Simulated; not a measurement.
# N on a two-dimensional sheet of GaO of the M2X2 type: a line through a two-coordinate scan, part 4 of 4

Aim: follow the energy of N on a two-dimensional sheet of GaO of the M2X2 type (4 atoms of substrate and one adsorbate in a 1 × 1 cell) along one coordinate, position of N5 along the long diagonal of the hexagonal surface cell, from above O3, with the other held at height of N5 above the plane of O3 = 1.93 Å.

DFT PBE+D3(BJ), scalar-relativistic, plane waves, PAW. Earlier steps stand in the parts before.

### Step 11. Point (4.75 Å, 1.93 Å)

Contents of input.yaml:

```yaml
crystal:
  lattice:
    - [3.0831937145, 0.0, 0.0]
    - [-1.5415968572, 2.6701240815, 0.0]
    - [0.0, 0.0, 20.9706664924]
  atoms:
    - { symbol: Ga, position: [0.0, 0.0, 0.3448307278] }
    - { symbol: Ga, position: [0.0, 0.0, 0.2259983633] }
    - { symbol: O, position: [0.3333333333, 0.6666666667, 0.3800864648] }
    - { symbol: O, position: [0.3333333333, 0.6666666667, 0.1907426262] }
    - { symbol: "N", position: [1.2222222222, -0.2222222222, 0.472119782], spin: 3.0 }
basis:
  ecutwfc: 420
kpoints:
  mp_grid: { grid: [9, 9, 1] }
hamiltonian:
  xc: pbe
  pseudopotentials: { kind: paw, paw: { folder: soft_1 } }
  dispersion: d3bj
scf:
  occupations: { method: gaussian, width: 0.05 }
output:
  forces: true
  eigenvalues: true
  populations: true
  write_density: true
  write_potential: true
  elf: true
  volumetric_format: npy
magnetization:
  spin_polarized: true
efield:
  axis: 3
  dipole_correction: true
  ramp_width: 0.04
```

On the command line:

```
> dft run input.yaml --threads 1 --pin off --max-ram 3072MiB --backend cpu --events-out ev --progress --plain --runs-dir out
```

Output:

```text
Warning: RAYON_NUM_THREADS=1 ignored (pool sized by the plan → 1); use --threads N
Engine: dft, aarch64-unknown-linux-gnu
Pseudopotentials: kind: paw
Pseudopotential: Ga, paw, valence charge 13, recommended cutoff 420 eV (normal), <dir>
Pseudopotential: O, paw, valence charge 6, recommended cutoff 420 eV (normal), <dir>
Pseudopotential: N, paw, valence charge 5, recommended cutoff 420 eV (normal), <dir>
Functional definition: PBE
  parameter kappa = 0.804
  parameter beta = 0.06672455060314922
  exchange = pbe_x(kappa = kappa, mu = beta*pi^2/3)
  correlation = pbe_c(beta = beta)
Crystal: 5 atoms, lattice volume = 172.641 Å³
Basis set: ecut = 420 eV, 3371 PW (Γ), exchange–correlation on 48×48×288 points (8 copies of the dense FFT grid, shifted against one another)
Bands: 28, of which v1, the nominal top of the filled ones, is band 22 counted from 1 (21 counted from 0)
Symmetry: 2 space group operations
k-points: 25 of 81 (time reversal used)
Non-local potential: Ga, projectors of the file, l = 0: 2, l = 1: 2, l = 2: 3, l = 3: 1
Non-local potential: O, projectors of the file, l = 0: 2, l = 1: 2, l = 2: 1
Non-local potential: N, projectors of the file, l = 0: 2, l = 1: 2, l = 2: 1
PAW form: soft (Blöchl's): semilocal exchange-correlation on the pseudo side does not see the compensation charge
PAW one-centre angular grid: Ga, 590 points (default); XC on 64 Gauss nodes
PAW one-centre angular grid: O, 110 points (default); XC on 64 Gauss nodes
PAW one-centre angular grid: N, 110 points (default); XC on 64 Gauss nodes
Initial density: superposition of atomic densities (neutral atoms: chi_scale 0, normalization atom)
Starting moments: Σ|m| = 3 μB on 1 of 5 sites
Initial wavefunctions: pseudopotential atomic-orbital guess
Functional: x = pbe(κ = 0.804, μ = 0.2195149727645171), c = pbe(β = 0.06672455060314922)
SCF iter   1: F=—  HF=-9083.307497 eV  |F-HF|=—  |Δ(HF+E_count)|=         —  Δρ=4.34e-2 (↑4.34e-2 ↓3.98e-2)  dr2=1.19e1  dr2_m=3.53e-2  M=3.000 μB ∫|m|=3.004 μB  β_m=0.30  ethr=3.10e-3  p=-0.000 e·Å  D=-1.92e-6 V/Å  ΔV_dip=0.00 eV  dr2_dipole=1.15e-3  V_vac-E_F(+/−)=7.32/7.32 eV  ⟨swp⟩=7.8  Hψ=6513  notcnv=0
efield: sawtooth ramp at fractional position 0.8114 (placed from the atoms, in the widest stretch of the axis that holds none; the zero of the levels goes with the place), width 0.0400; the density the first Hamiltonian is built on has a dipole p = -0.000 e·Å; the dipole correction subtracts the counter field D = -1.92e-6 V/Å, which shifts the + side's vacuum level by +0.00 eV against the − side's; the planar-averaged density in the ramp window peaks in size at 3.5e-6 e/Å³
preconditioner: auto → none  [insulator: Δε(μ)=0.858 eV  Ē_g=15.473 eV  σ=0.050 eV  W_gap=1.00  n_scr=14 (ndim 8)  ℏωp=18.5 eV  f_vac=0.586  D(μ)=0.00/eV (n_scr^D=0)  ε∞_Penn≈2.4]
SCF iter   2: F=—  HF=-9080.548523 eV  |F-HF|=—  |Δ(HF+E_count)|=    2.76e0  Δρ=1.60e-2 (↑1.46e-2 ↓1.60e-2)  dr2=9.68e-1  dr2_m=2.54e-2  M=2.998 μB ∫|m|=3.008 μB  β_m=0.30  ethr=3.10e-3  p=-0.014 e·Å  D=-1.48e-2 V/Å  ΔV_dip=0.31 eV  dr2_dipole=7.86e-4  V_vac-E_F(+/−)=6.93/6.63 eV  ⟨swp⟩=3.0  Hψ=3476  notcnv=0  defer=84  κ⁻¹=1.0e0(r=1)
SCF iter   3: F=—  HF=-9080.443404 eV  |F-HF|=—  |Δ(HF+E_count)|=   1.05e-1  Δρ=1.02e-2 (↑9.92e-3 ↓1.02e-2)  dr2=3.50e-1  dr2_m=1.77e-2  M=3.000 μB ∫|m|=3.007 μB  β_m=1.00  ethr=2.25e-3  p=-0.004 e·Å  D=-3.79e-3 V/Å  ΔV_dip=0.08 eV  dr2_dipole=3.27e-2  V_vac-E_F(+/−)=6.49/6.41 eV  ⟨swp⟩=2.7  Hψ=2225  notcnv=0  defer=106  κ⁻¹=3.0e-2(r=2)
SCF iter   4: F=—  HF=-9080.479103 eV  |F-HF|=—  |Δ(HF+E_count)|=   3.57e-2  Δρ=6.90e-3 (↑6.90e-3 ↓6.40e-3)  dr2=4.10e-1  dr2_m=3.03e-3  M=2.975 μB ∫|m|=2.994 μB  β_m=0.30  ethr=8.13e-4  p=-0.084 e·Å  D=-8.75e-2 V/Å  ΔV_dip=1.84 eV  dr2_dipole=1.04e-1  V_vac-E_F(+/−)=6.90/5.06 eV  ⟨swp⟩=3.6  Hψ=2143  notcnv=0  defer=106  κ⁻¹=1.8e-2(r=3)
SCF iter   5: F=—  HF=-9080.445907 eV  |F-HF|=—  |Δ(HF+E_count)|=   3.32e-2  Δρ=3.78e-3 (↑3.65e-3 ↓3.78e-3)  dr2=4.19e-2  dr2_m=3.74e-4  M=2.997 μB ∫|m|=3.010 μB  β_m=1.00  ethr=8.13e-4  p=-0.041 e·Å  D=-4.32e-2 V/Å  ΔV_dip=0.91 eV  dr2_dipole=4.38e-3  V_vac-E_F(+/−)=6.64/5.74 eV  ⟨swp⟩=2.5  Hψ=2025  notcnv=0  defer=104  κ⁻¹=1.8e-3(r=4)
SCF iter   6: F=—  HF=-9080.449032 eV  |F-HF|=—  |Δ(HF+E_count)|=   3.13e-3  Δρ=1.18e-3 (↑1.18e-3 ↓1.08e-3)  dr2=4.24e-3  dr2_m=9.13e-5  M=2.986 μB ∫|m|=3.001 μB  β_m=0.30  ethr=9.75e-5  p=-0.054 e·Å  D=-5.64e-2 V/Å  ΔV_dip=1.18 eV  dr2_dipole=3.61e-4  V_vac-E_F(+/−)=6.72/5.54 eV  ⟨swp⟩=2.2  Hψ=2108  notcnv=0  defer=102  κ⁻¹=2.7e-4(r=5)
SCF iter   7: F=—  HF=-9080.450175 eV  |F-HF|=—  |Δ(HF+E_count)|=   1.14e-3  Δρ=3.10e-4 (↑3.10e-4 ↓3.02e-4)  dr2=4.83e-4  dr2_m=1.53e-5  M=2.993 μB ∫|m|=3.008 μB  β_m=1.00  ethr=9.87e-6  p=-0.051 e·Å  D=-5.31e-2 V/Å  ΔV_dip=1.11 eV  dr2_dipole=1.30e-4  V_vac-E_F(+/−)=6.70/5.58 eV  ⟨swp⟩=2.1  Hψ=1960  notcnv=0  defer=102  κ⁻¹=1.3e-5(r=6)
SCF iter   8: F=—  HF=-9080.450392 eV  |F-HF|=—  |Δ(HF+E_count)|=   2.16e-4  Δρ=2.45e-4 (↑2.45e-4 ↓1.94e-4)  dr2=5.27e-4  dr2_m=1.77e-5  M=2.988 μB ∫|m|=3.003 μB  β_m=0.30  ethr=1.12e-6  p=-0.055 e·Å  D=-5.73e-2 V/Å  ΔV_dip=1.20 eV  dr2_dipole=1.83e-4  V_vac-E_F(+/−)=6.73/5.53 eV  ⟨swp⟩=2.0  Hψ=1738  notcnv=0  defer=102  κ⁻¹=4.0e-6(r=7)
SCF iter   9: F=—  HF=-9080.450480 eV  |F-HF|=—  |Δ(HF+E_count)|=   8.78e-5  Δρ=1.40e-4 (↑1.40e-4 ↓1.02e-4)  dr2=2.34e-4  dr2_m=6.39e-6  M=2.993 μB ∫|m|=3.008 μB  β_m=1.20  ethr=1.12e-6  p=-0.052 e·Å  D=-5.42e-2 V/Å  ΔV_dip=1.14 eV  dr2_dipole=8.21e-5  V_vac-E_F(+/−)=6.70/5.56 eV  ⟨swp⟩=2.0  Hψ=1614  notcnv=0  defer=102
Mixer restart at iter 9: flushing history
spin-set hold released at iteration 9 (settled: charge residual and site-moment steps within their bounds): the magnetisation degrees of freedom join the quasi-Newton model from the next iteration; the mixer history was flushed
SCF iter  10: F=—  HF=-9080.450595 eV  |F-HF|=—  |Δ(HF+E_count)|=   1.15e-4  Δρ=2.82e-4 (↑2.82e-4 ↓1.51e-4)  dr2=1.14e-3  dr2_m=3.35e-5  M=2.987 μB ∫|m|=3.003 μB  β_m=1.20  ethr=5.43e-7  p=-0.055 e·Å  D=-5.82e-2 V/Å  ΔV_dip=1.22 eV  dr2_dipole=4.46e-4  V_vac-E_F(+/−)=6.73/5.51 eV  ⟨swp⟩=2.0  Hψ=1722  notcnv=0  defer=102  κ⁻¹=1.0e0(r=1)
density mixer auto → broyden: gapped, with few screened modes (density of states about μ 0.39 of a free-electron gas's, 14 screened modes)
SCF iter  11: F=—  HF=-9080.450500 eV  |F-HF|=—  |Δ(HF+E_count)|=   9.52e-5  Δρ=5.01e-5 (↑5.01e-5 ↓4.15e-5)  dr2=1.18e-5  dr2_m=1.76e-7  M=2.991 μB ∫|m|=3.006 μB  β_m=1.20  ethr=5.43e-7  p=-0.053 e·Å  D=-5.54e-2 V/Å  ΔV_dip=1.16 eV  dr2_dipole=1.70e-6  V_vac-E_F(+/−)=6.71/5.55 eV  ⟨swp⟩=1.7  Hψ=1668  notcnv=0  defer=102  κ⁻¹=5.6e-3(r=2)
SCF iter  12: F=—  HF=-9080.450580 eV  |F-HF|=—  |Δ(HF+E_count)|=   8.06e-5  Δρ=2.89e-5 (↑2.89e-5 ↓2.48e-5)  dr2=1.86e-6  dr2_m=1.05e-7  M=2.991 μB ∫|m|=3.006 μB  β_m=1.20  ethr=2.74e-8  p=-0.053 e·Å  D=-5.55e-2 V/Å  ΔV_dip=1.16 eV  dr2_dipole=1.94e-10  V_vac-E_F(+/−)=6.71/5.55 eV  ⟨swp⟩=2.0  Hψ=2066  notcnv=0  defer=102  κ⁻¹=3.0e-4(r=3)
SCF iter  13: F=—  HF=-9080.450601 eV  |F-HF|=—  |Δ(HF+E_count)|=   2.08e-5  Δρ=1.21e-5 (↑1.21e-5 ↓1.11e-5)  dr2=4.38e-7  dr2_m=1.93e-8  M=2.991 μB ∫|m|=3.006 μB  β_m=1.20  ethr=4.32e-9  p=-0.053 e·Å  D=-5.55e-2 V/Å  ΔV_dip=1.16 eV  dr2_dipole=1.83e-8  V_vac-E_F(+/−)=6.71/5.55 eV  ⟨swp⟩=2.0  Hψ=2373  notcnv=0  defer=102  κ⁻¹=9.6e-5(r=4)
SCF iter  14: F=—  HF=-9080.450607 eV  |F-HF|=—  |Δ(HF+E_count)|=   6.51e-6  Δρ=4.37e-6 (↑4.05e-6 ↓4.37e-6)  dr2=5.31e-8  dr2_m=5.86e-9  M=2.991 μB ∫|m|=3.006 μB  β_m=1.20  ethr=2.33e-10  p=-0.053 e·Å  D=-5.55e-2 V/Å  ΔV_dip=1.16 eV  dr2_dipole=3.72e-10  V_vac-E_F(+/−)=6.71/5.55 eV  ⟨swp⟩=15.9  Hψ=12296  notcnv=0  κ⁻¹=1.2e-5(r=5)
SCF iter  15: F=—  HF=-9080.450608 eV  |F-HF|=—  |Δ(HF+E_count)|=   1.10e-6  Δρ=1.52e-6 (↑1.39e-6 ↓1.52e-6)  dr2=4.38e-9  dr2_m=6.50e-10  M=2.991 μB ∫|m|=3.006 μB  β_m=1.20  ethr=1.24e-10  p=-0.053 e·Å  D=-5.55e-2 V/Å  ΔV_dip=1.16 eV  dr2_dipole=9.54e-11  V_vac-E_F(+/−)=6.71/5.55 eV  ⟨swp⟩=10.6  Hψ=10237  notcnv=0  κ⁻¹=8.3e-7(r=6)
SCF iter  16: F=-9080.450609 eV  HF=-9080.450609 eV  |F-HF|=4.06e-8  |Δ(HF+E_count)|=   1.25e-7  Δρ=7.31e-7 (↑7.11e-7 ↓7.31e-7)  dr2=1.38e-9  dr2_m=1.21e-10  M=2.991 μB ∫|m|=3.006 μB  ethr=1.02e-11  p=-0.053 e·Å  D=-5.55e-2 V/Å  ΔV_dip=1.16 eV  dr2_dipole=1.82e-10  V_vac-E_F(+/−)=6.71/5.55 eV  ⟨swp⟩=8.6  Hψ=8583  notcnv=0
SCF 1 converged in 16 iterations: F = -9080.450609 eV  dr2 = 1.38e-9
WARN: The output density's exchange-correlation potential varies sharply where the density is thin. Do not read a vacuum level from v_tot or v_xc, or from such a field of the output density. On a cell that repeats whose density bears no net charge and no dipole along the vacuum's axis use v_es (v_loc + v_h of the components); under efield.dipole_correction with no amplitude use v_es + v_field, which holds any external_charges[].barrier, or the levels of the report's work_function block, which leave it out; under a non-zero efield.amplitude the vacuum is tilted and has no level; on a cell that repeats and bears such a dipole with no correction it is tilted too, and efield.dipole_correction with no amplitude gives each side of its ramp a level where efield: is served; in a cell that repeats whose density bears a net charge (total_charge, or a fill off its count) it is curved and has none; of a slab under crystal.periodic whose density bears no net charge use v_es, which has a level on each side, short of where the two are joined; of another it falls or rises all the way out and has none; of a slab beside external_charges read slab_vacuum_level instead, which it has where they leave it neutral. The grid or the basis barely resolves most such structure, and the values can differ between equally converged runs; as a rule a tighter scf.convergence.dr2_threshold does not remove it. Where the density itself ripples (under the LDA too) a higher basis.ecutwfc lessens it. The files hold the spikes' plane waves up to the density's cutoff. Files: v_tot_of_output_density and the like, and their columns of v_z.tsv (output.write_potential); v_xc_of_output_density and the like, and their columns of v_comp_z.tsv (output.write_potential_components). Measured: with its Gaussian average of σ = 0.25 Å subtracted twice, the exchange-correlation potential is over 0.1 eV at 322 of the grid points where the equally averaged density (valence and model cores) is under 1e-3 e/Å³, and 0.321 eV at the most among them, at an averaged density of 1.5e-7 e/Å³. The input density's (outcome.potential() and, of a run that writes arrays, v_tot and v_xc) is over 0.1 eV, so measured, at 213 points of its own thin density, 0.270 eV at the most. See output.write_potential in the manual, Limitations
this state was not tested for a lower state beside it, because the mixer in use, unlike msr1, does not test its closes by its own steps (another_mixer; see scf.mixing.algorithm and scf.lower_state_search)
SCF converged after 16 iterations
Magnetization: 2.9910 μB (22.9955 up, 20.0045 down)
Absolute magnetization: 3.0028 μB (∫|ρ↑−ρ↓|, with the PAW one-centre terms)
Spin contamination: 0.0071 ħ² per cell (⟨S²⟩ above its minimum at these occupations)
Per-site moments (μB) at R_I (Å): [(0.007933172370518955, 0.7950997862054355), (0.007983018394246158, 0.7950997865372387), (0.08780111697217798, 0.7950997862054355), (0.025116317629629892, 0.7950997865372387), (2.0830711495238696, 0.8329004422289334)]
Free energy (F): -9080.450609 eV
Harris-Foulkes:  -9080.450609 eV  (|F-HF|=4.06e-8)
Internal energy: -9080.450083 eV  (E = F + TS)
E sigma→0 (E₀):  -9080.450346 eV
Entropy (-TS):   -0.000525 eV (-0.105 meV/atom)
Fermi energy:    -0.976929 eV
Dipole field:    D = -0.055554 V/Å  (p = -0.053002 e·Å, saw-weighted, corrected)
Work function:   Φ+ = 6.7111 eV   Φ− = 5.5461 eV
Levels:          The Fermi level and band energies are counted from a zero that moves with the ramp; work functions are not
--- Per-component energies (eV) ---
  E_band       = -518.344385
  E_kinetic    = 679.007462
  E_local      = -36577.137630  (includes V_loc(G=0)·N_el)
  E_nonlocal   = -37.947825
  E_hartree    = 18357.226094
  E_xc         = -324.682724
  E_vxc        = -363.903862  (∫ρ·V_xc dr)
  E_paw        = -4442.163013  (= ΣΔE_a)
  E_vpaw       = -931.604255  (= ΣTr[D̂ρ^β])
  E_aug_tail   = 0.001885  (compensation charges beyond the density's cutoff)
  E_efield     = 0.001472  (sawtooth field / dipole correction)
  E_vefield    = -1.214696  (∫n·V_field dr)
  E_ewald      = 13265.941558
  E_disp       = -0.697363  (pairwise vdW)
  E_smearing   = -0.000525  (= −TS)
  E_closure    = -0.000000  (closes the sum)
  Σ components = -9080.450609   (vs F -9080.450609, Δ=0.00e0)
--- Forces (eV/Å), atoms counted from 1 ---
  atom   1  Ga     0.01257694    -0.00726130    -0.42219420
  atom   2  Ga     0.00845906    -0.00488384    -0.09854438
  atom   3  O      0.48181262    -0.27817465    -1.37273951
  atom   4  O      0.00394606    -0.00227826     0.05067118
  atom   5  N     -0.50678921     0.29259489     1.84277546
  max |Σ_I F_I| component: 3.15e-5 eV/Å
--- Band table (eV; the first three rows and the last of 50) ---
[... 4 lines left out ...]
--- Löwdin populations: 5 sites ---
  site symbol       q [e]    m [muB]
     0     Ga     12.3721     0.0276
     1     Ga     12.2870     0.0393
     2      O      6.5725     0.0945
     3      O      6.6439     0.0282
     4      N      5.0161     2.7916
  spilling = 0.002522 (of n_electrons = 43.000000)
```

It took 45 s on 1 thread of Arm Neoverse V1, shared host; peak memory 0.47 GiB.

This gives work function 6.71 eV (top face), 5.55 eV (bottom face); gap on the mesh 0.07 eV, too small against the smearing to count; dipole along +c -0.053 e·Å per cell.

Plane-averaged electrostatic potential energy of an electron across the slab, counted from the Fermi level:

z (Å), V (eV) and a bar:
```
     0.00       5.55 ############################
     0.29       5.55 ############################
     0.58       5.55 ############################
     0.87       5.55 ############################
     1.17       5.54 ############################
     1.75       5.53 ############################
     2.04       5.52 ############################
     2.33       5.47 ############################
     2.62       5.33 ###########################
     2.91       4.97 ###########################
     3.20       3.95 #########################
     3.50      -0.13 #################
     3.79      -5.93 ######
     4.08      -9.36 
     4.37      -5.85 #######
     4.95       0.12 ##################
     5.24      -2.09 ##############
     5.53      -1.59 ###############
     5.83       0.84 ###################
     6.12       0.97 ###################
     6.41      -1.35 ###############
     6.70      -2.29 #############
     6.99      -0.26 #################
     7.28       0.01 #################
     7.57      -5.60 #######
     8.16      -6.91 #####
     8.45      -1.22 ###############
     8.74       3.12 #######################
     9.03       3.80 #########################
     9.32       2.03 #####################
     9.61      -1.88 ##############
     9.90      -3.60 ###########
    10.19      -1.30 ###############
    10.49       3.15 #######################
    10.78       5.61 ############################
    11.36       6.56 ##############################
    11.65       6.65 ##############################
    11.94       6.69 ##############################
    12.23       6.70 ##############################
    12.52       6.71 ##############################
    12.82       6.71 ##############################
    13.11       6.71 ##############################
    13.40       6.71 ##############################
    13.69       6.71 ##############################
    13.98       6.71 ##############################
    14.56       6.71 ##############################
    14.85       6.71 ##############################
    15.15       6.71 ##############################
    15.44       6.71 ##############################
    15.73       6.71 ##############################
```

Per atom:

```tsv
atom	moment in the atom's sphere (μB)	Löwdin electrons
Ga1	0.01	12.37
Ga2	0.01	12.29
O3	0.09	6.57
O4	0.03	6.64
N5	2.08	5.02
```

The maps below are laid out on this run's own conventional cell (a, b, c = 5.340, 3.083, 20.971 Å).

Density in a lattice plane of the grid's cell (edges 5.34 and 20.97 Å, at 0.000 of the third edge), which holds Ga and O and N.

Values in e/Å³, 12 rows by 6 columns:
```
 0.00  0.00  0.00  0.00  0.00  0.00
 0.00  0.00  0.00  0.00  0.00  0.00
 0.00  0.00  0.00  0.00  0.00  0.00
 0.00  0.00  0.00  0.00  0.00  0.00
 0.00  0.00  0.00  0.00  0.00  0.00
 0.06  1.15  0.51  0.02  0.02  0.02
 0.04  0.22  0.82  0.12  0.02  0.04
27.19  0.46  0.35  0.16  0.07  0.41
 4.15  0.31  0.15  0.11  0.06  0.29
 0.08  0.29  2.93  0.24  0.02  0.06
 0.01  0.00  0.00  0.00  0.00  0.00
 0.00  0.00  0.00  0.00  0.00  0.00
```
Columns run along the first of these edges and rows up along the second, over one cell in 6 and 12 even steps from the bottom left corner. Atoms in the plane (fractional): Ga at (0.00, 0.34), Ga at (0.00, 0.23), O at (0.33, 0.38), O at (0.33, 0.19), N at (0.22, 0.47).

ELF in the same plane.

Ten even steps from '0' (0.00) to '9' (0.89):
```
000000
000000
000000
000000
000000
000000
000000
000000
032000
399000
398000
148600
128402
540105
122103
055601
049400
001000
000000
000000
```
Columns run along the first of these edges and rows up along the second, over one cell in 6 and 20 even steps from the bottom left corner. Atoms in the plane (fractional): Ga at (0.00, 0.34), Ga at (0.00, 0.23), O at (0.33, 0.38), O at (0.33, 0.19), N at (0.22, 0.47).

Both are smooth fields of the valence electrons: close to the nuclei they are not physical.

Spin density (up less down) in a lattice plane of the grid's cell (edges 5.34 and 20.97 Å, at 0.000 of the third edge), which holds Ga and O and N.

Ten even steps from '0' (0.00 e/Å³) to '9' (1.02 e/Å³):
```
000000
000000
000000
000000
000000
000000
000000
000000
000000
052000
093000
002000
000000
000000
000000
000000
000000
000000
000000
000000
```
Columns run along the first of these edges and rows up along the second, over one cell in 6 and 20 even steps from the bottom left corner. Atoms in the plane (fractional): Ga at (0.00, 0.34), Ga at (0.00, 0.23), O at (0.33, 0.38), O at (0.33, 0.19), N at (0.22, 0.47).

Outside the cores ELF peaks at 0.89 beside N, off the lines to its neighbours, 0.7 Å from N; 0.88 beside O, off the lines to its neighbours, 0.7 Å from O; 0.87 in the shell around O, 0.6 Å from O.

### Step 12. The line in numbers

This closing draws on all 4 parts.

```
position of N5 along the long diagonal of the hexagonal surface cell, from above O3 (Å)  step  energy (eV)  slope (eV per Å)  band gap on the k-mesh (eV)  magnetic moment (μB per cell)  dipole moment (e·Å)
                                                                                   0.00     3         0.62              0.00                         0.00                          2.975               −0.054
                                                                                   0.59     4         0.42             −0.56                         0.00                          2.985               −0.053
                                                                                   1.19     5         0.11             −0.37                         0.68                          3.000               −0.038
                                                                                   1.78     6        0.014              0.00                         1.09                          3.000               −0.028
                                                                                   2.37     7        0.050              0.06                         0.93                          3.000               −0.031
                                                                                   2.97     8        0.041             −0.08                         0.92                          3.000               −0.028
                                                                                   3.56     9         0.00              0.00                         1.05                          3.000               −0.022
                                                                                   4.15    10         0.10              0.37                         0.67                          3.000               −0.035
                                                                                   4.75    11         0.42              0.59                         0.07                          2.991               −0.053
```

Energies count from the lowest point of the line. Slopes come from the forces (and the stress, where the cell changes), not from differences of energies.

What this shows: The lowest point computed on the line is at 3.56 Å. The line crosses 2 dips; the next, at 1.78 Å, lies 0.014 eV higher. The highest point computed, at 0.00 Å, lies 0.62 eV above the lowest. The gap on the mesh reads zero on part of the line; semilocal functionals close small gaps early. This is one cut through a surface in two coordinates; the map's lowest point lies off it. Between some neighbouring points the energy changes steeply, from close contacts of the rigid frames or a change of state; the map doesn't tell which. The host is rigid and the atom is kept to this plane, so wells and barriers of the map are not those of diffusion. The gap on the mesh closes on part of the grid.
